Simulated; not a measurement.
# TiGa: the cost of one run

Computed with an electronic-structure code (DFT PBE, scalar-relativistic, plane waves, PAW, unless a step's input says otherwise).

1 further run of the same task is left out (it didn't finish).

### Step 1. The starting structure

Symmetry: P6/mmm, No. 191, hexagonal system. Conventional cell: a = 4.322 Å, b = 4.322 Å, c = 6.078 Å, α = 90.00°, β = 90.00°, γ = 120.00°. Ti (site symmetry mmm) is surrounded by 4 Ti at 2.16 Å. Around Ga (site symmetry -6m2) lie 6 Ga at 2.50 Å. Around Ga (site symmetry 6/mmm) lie 6 Ga at 2.50 Å.

Coordinates:

```cif
data_structure
_symmetry_space_group_name_H-M 'P 1'
_symmetry_Int_Tables_number 1
_cell_length_a 4.3222
_cell_length_b 4.3222
_cell_length_c 6.0783
_cell_angle_alpha 90.000
_cell_angle_beta 90.000
_cell_angle_gamma 120.000
_cell_volume 98.34
loop_
_atom_site_label
_atom_site_type_symbol
_atom_site_fract_x
_atom_site_fract_y
_atom_site_fract_z
_atom_site_occupancy
Ti1 Ti 0.50000 0.00000 0.00000 1
Ti2 Ti 0.00000 0.50000 0.00000 1
Ti3 Ti 0.50000 0.50000 0.00000 1
Ga1 Ga 0.33333 0.66667 0.50000 1
Ga2 Ga 0.66667 0.33333 0.50000 1
Ga3 Ga 0.00000 0.00000 0.50000 1
```

The cell is invented: random cell by space group and Wyckoff sites (P6/mmm, No. 191). Its size is a rough estimate.

### Step 2. A first look at the guess

Input file input.yaml:

```yaml
crystal:
  lattice:
    - [4.32223798, 0.0, 0.0]
    - [-2.16111899, 3.74316789, 0.0]
    - [0.0, 0.0, 6.07832091]
  atoms:
    - { symbol: Ti, position: [0.5, 0.0, 0.0] }
    - { symbol: Ti, position: [0.0, 0.5, 0.0] }
    - { symbol: Ti, position: [0.5, 0.5, 0.0] }
    - { symbol: Ga, position: [0.33333333, 0.66666667, 0.5] }
    - { symbol: Ga, position: [0.66666667, 0.33333333, 0.5] }
    - { symbol: Ga, position: [0.0, 0.0, 0.5] }
basis:
  ecutwfc: 420
kpoints:
  mp_grid: { grid: [6, 6, 4] }
hamiltonian:
  xc: pbe
scf:
  occupations: { method: gaussian, width: 0.1 }
  lower_state_search: "off"
output:
  forces: true
  stress: true
  eigenvalues: true
```

Started as:

```sh
$ dft run input.yaml --threads 1 --pin off --max-ram 2560MiB --backend cpu --events-out ev --progress --plain --runs-dir out
```

What time and memory should one allow on 1 thread of AMD EPYC (Zen 3), shared host?

About 9.5 s, with a peak of 0.42 GiB.
